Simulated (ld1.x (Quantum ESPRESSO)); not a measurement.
# Pseudopotential generation for Te: TM, PBEsol

Aim: build the potential from the settings below, then test how well it stands in for the atom: other configurations, scattering, ghost states and the plane-wave cutoff that it needs.

Method: ld1.x (Quantum ESPRESSO) 7.5, PBEsol, fully relativistic.

**1. Settings**

The settings as typed:

- element: tellurium (Te, Z = 52)
- type: norm-conserving Troullier–Martins (Kleinman–Bylander form)
- frozen core: [Kr] 4d10
- valence charge: 6
- reference configuration: 5s2 5p4
- partial waves: 5p (bound): rc 1.90 bohr; 5d channel at 0.35 Ry: rc 1.75 bohr; 5s (bound): rc 1.90 bohr
- local potential: the s channel
- core correction: a·sin(br)/r model core, default radius (core density twice the valence density)

The nodes and maxima of the atom's own shells, from an earlier all-electron run, set the scale for the radii.

All-electron outer shells of the reference configuration (PBEsol, scalar-relativistic, ld1.x):

| shell | level (eV) | outermost node (bohr) | outermost maximum (bohr) |
| --- | --- | --- | --- |
| 4p | -114.23 | 0.38 | 0.74 |
| 4d | -41.59 | 0.36 | 0.81 |
| 5s | -15.15 | 0.91 | 1.80 |
| 5p | -5.97 | 1.00 | 2.17 |

**2. Generating the potential**

Te.in

```
 &input
   title='Te', zed=52., rel=2, dft='PBESOL', iswitch=3,
   config='[Kr] 4d10 5s2 5p4 5d-2', rel_dist='average',
   nld=5, rlderiv=2.05, eminld=-3.0, emaxld=5.0, deld=0.02
 /
 &inputp
   pseudotype=2, tm=.true., lloc=0,
   nlcc=.true.,
   file_pseudopw='Te.UPF', file_wfcaegen='ae.wfc', file_wfcncgen='nc.wfc', file_beta='beta', file_chi='chi'
 /
3
5P  2  1   4.00   0.00  1.90  1.90  0.0
5D  3  2  -2.00   0.35  1.75  1.75  0.0
5S  1  0   2.00   0.00  1.90  1.90  0.0
 &test
   configts(1)='5s2 5p4'
 /
```

Run with:

```bash
$ ld1.x < Te.in > Te.out
```

The output, Te.out (without the banner and most projector matrices):

```text
     Program LD1 v.7.5
     --------------------------- All-electron run ----------------------------

     Te
     dirac relativistic calculation

     atomic number is 52.00
     dft =PBESOL   lsd =0 sic =0 latt =0  beta=0.20 tr2=1.0E-14
     Exchange-correlation= PBESOL
                           (   1   4  10   8   0   0   0)
     mesh =1245 r(mesh) =  99.36066 a.u. xmin = -7.00 dx = 0.01250
     1 Ry =  13.60569312 eV, c = 137.03599908

     n l j   nl                  e(Ry)          e(Ha)          e(eV)
     Spin orbit split results
     1 0 0.5 1S 1( 2.00)     -2321.8854     -1160.9427    -31590.8600
     2 0 0.5 2S 1( 2.00)      -355.9629      -177.9815     -4843.1226
     2 1 0.5 2P 1( 2.00)      -333.5501      -166.7751     -4538.1809
     2 1 1.5 2P 1( 4.00)      -313.3911      -156.6955     -4263.9029
     3 0 0.5 3S 1( 2.00)       -70.8217       -35.4109      -963.5789
     3 1 0.5 3P 1( 2.00)       -61.6061       -30.8031      -838.1942
     3 1 1.5 3P 1( 4.00)       -57.8494       -28.9247      -787.0806
     4 0 0.5 4S 1( 2.00)       -12.0532        -6.0266      -163.9920
     4 1 0.5 4P 1( 2.00)        -8.8855        -4.4427      -120.8930
     4 1 1.5 4P 1( 4.00)        -8.1695        -4.0848      -111.1521
     3 2 1.5 3D 1( 4.00)       -41.5811       -20.7905      -565.7394
     3 2 2.5 3D 1( 6.00)       -40.7952       -20.3976      -555.0469
     4 2 1.5 4D 1( 4.00)        -3.1180        -1.5590       -42.4221
     4 2 2.5 4D 1( 6.00)        -3.0100        -1.5050       -40.9525
     5 0 0.5 5S 1( 2.00)        -1.1124        -0.5562       -15.1352
     5 1 0.5 5P 1( 1.33)        -0.4793        -0.2397        -6.5218
     5 1 1.5 5P 1( 2.67)        -0.4203        -0.2102        -5.7187
     Averaged results
     1 0     1S 1( 2.00)     -2321.8854     -1160.9427    -31590.8600
     2 0     2S 1( 2.00)      -355.9629      -177.9815     -4843.1226
     2 1     2P 1( 6.00)      -320.1108      -160.0554     -4355.3289
     3 0     3S 1( 2.00)       -70.8217       -35.4109      -963.5789
     3 1     3P 1( 6.00)       -59.1016       -29.5508      -804.1185
     4 0     4S 1( 2.00)       -12.0532        -6.0266      -163.9920
     4 1     4P 1( 6.00)        -8.4082        -4.2041      -114.3991
     3 2     3D 1(10.00)       -41.1096       -20.5548      -559.3239
     4 2     4D 1(10.00)        -3.0532        -1.5266       -41.5404
     5 0     5S 1( 2.00)        -1.1124        -0.5562       -15.1352
     5 1     5P 1( 4.00)        -0.4400        -0.2200        -5.9864

     final scf error:  3.7E-15 reached in  25 iterations

     Etot =  -13587.813166 Ry,   -6793.906583 Ha, -184871.616152 eV

     Ekin =   14369.364672 Ry,    7184.682336 Ha,  195505.166098 eV
     Encl =  -33015.005586 Ry,  -16507.502793 Ha, -449192.034453 eV
     Eh   =    5404.073790 Ry,    2702.036895 Ha,   73526.169606 eV
     Exc  =    -346.246043 Ry,    -173.123021 Ha,   -4710.917403 eV

     normalization and overlap integrals

     s(1S/1S) =  1.000000  <r> =   0.0278  <r2> =    0.0010  r(max) =   0.0178
     s(2S/2S) =  1.000000  <r> =   0.1195  <r2> =    0.0169  r(max) =   0.1014
     s(2P/2P) =  1.000000  <r> =   0.1008  <r2> =    0.0125  r(max) =   0.0780
     s(2P/2P) =  1.000000  <r> =   0.1064  <r2> =    0.0138  r(max) =   0.0830
     s(3S/3S) =  1.000000  <r> =   0.3220  <r2> =    0.1187  r(max) =   0.2934
     s(3P/3P) =  1.000000  <r> =   0.3124  <r2> =    0.1134  r(max) =   0.2791
     s(3P/3P) =  1.000000  <r> =   0.3238  <r2> =    0.1217  r(max) =   0.2897
     s(4S/4S) =  1.000000  <r> =   0.7647  <r2> =    0.6614  r(max) =   0.7038
     s(4P/4P) =  1.000000  <r> =   0.8017  <r2> =    0.7334  r(max) =   0.7216
     s(4P/4P) =  1.000000  <r> =   0.8305  <r2> =    0.7871  r(max) =   0.7492
     s(3D/3D) =  1.000000  <r> =   0.2948  <r2> =    0.1030  r(max) =   0.2372
     s(3D/3D) =  1.000000  <r> =   0.2984  <r2> =    0.1054  r(max) =   0.2402
     s(4D/4D) =  1.000000  <r> =   0.9655  <r2> =    1.0966  r(max) =   0.8076
     s(4D/4D) =  1.000000  <r> =   0.9778  <r2> =    1.1252  r(max) =   0.8177
     s(5S/5S) =  1.000000  <r> =   2.0840  <r2> =    4.9356  r(max) =   1.7972
     s(5P/5P) =  1.000000  <r> =   2.5760  <r2> =    7.6885  r(max) =   2.1144
     s(5P/5P) =  1.000000  <r> =   2.7066  <r2> =    8.5014  r(max) =   2.1952

     ------------------------ End of All-electron run ------------------------

     --------------------- Generating NC pseudopotential ---------------------

      Generating local pot.: lloc=0, matching radius rcloc =   1.9000

      Computing core charge for nlcc:

       r > 1.51 : true rho core
       r < 1.51 : rho core = a sin(br)/r    a=   6.00  b=   1.79

      Integrated core pseudo-charge :   6.47

     Fully relativistic calculation: |psi|^2

     Wfc 5P LC norm =  0.99993514 SC norm =  0.00006451 missing  0.00000035

     Wfc 5P LC norm =  0.99994136 SC norm =  0.00005090 missing  0.00000775

      Wfc   5P  rcut= 1.913  Using Troullier-Martins method

      Wfc   5P  rcut= 1.913  Using Troullier-Martins method

      Wfc   5D  rcut= 1.731  Using Troullier-Martins method

      Wfc   5D  rcut= 1.731  Using Troullier-Martins method

     ------------------- End of pseudopotential generation -------------------

     [... the all-electron block is printed once more ...]


     Computing logarithmic derivative in   2.04936
     Computing logarithmic derivative in   2.04936
     Computing the partial wave expansion
       no projector for channel:   0
     R is outside the sphere for l=    1 j= 0.50
     R is outside the sphere for l=    1 j= 1.50
     R is outside the sphere for l=    2 j= 1.50
     R is outside the sphere for l=    2 j= 2.50

     ---------------------- Testing the pseudopotential ----------------------

     Te
     dirac relativistic calculation

     atomic number is 52.00   valence charge is  6.00
     dft =PBESOL   lsd =0 sic =0 latt =0  beta=0.20 tr2=1.0E-14
     mesh =1245 r(mesh) =  99.36066 xmin = -7.00 dx = 0.01250

     n l  j  nl             e AE (Ry)       e PS (Ry)    De AE-PS (Ry)
     1 0 0.5 5S   1( 2.00)       -1.11242       -1.11242        0.00001
     2 1 0.5 5P   1( 1.33)       -0.47934       -0.47933       -0.00001
     2 1 1.5 5P   1( 2.67)       -0.42032       -0.42032        0.00000

     eps = 7.8E-15  iter = 21

     Etot =  -13587.813166 Ry,   -6793.906583 Ha, -184871.616152 eV
     Etotps =   -23.844956 Ry,     -11.922478 Ha,    -324.427160 eV

     Ekin =       4.615245 Ry,       2.307622 Ha,      62.793603 eV
     Encl =     -30.232603 Ry,     -15.116302 Ha,    -411.335521 eV
     Ehrt =      13.160839 Ry,       6.580419 Ha,     179.062335 eV
     Ecxc =     -11.715278 Ry,      -5.857639 Ha,    -159.394474 eV
     (Ecc =      -7.462295 Ry,      -3.731148 Ha,    -101.529696 eV)
     Epseu=       0.326841 Ry,       0.163420 Ha,       4.446896 eV

     ---------------------- End of pseudopotential test ----------------------
```

Wall time 1.3 s (1 thread, shared host). (Generation and the later configuration tests together.)

(Part 1 of 2 ends here.)
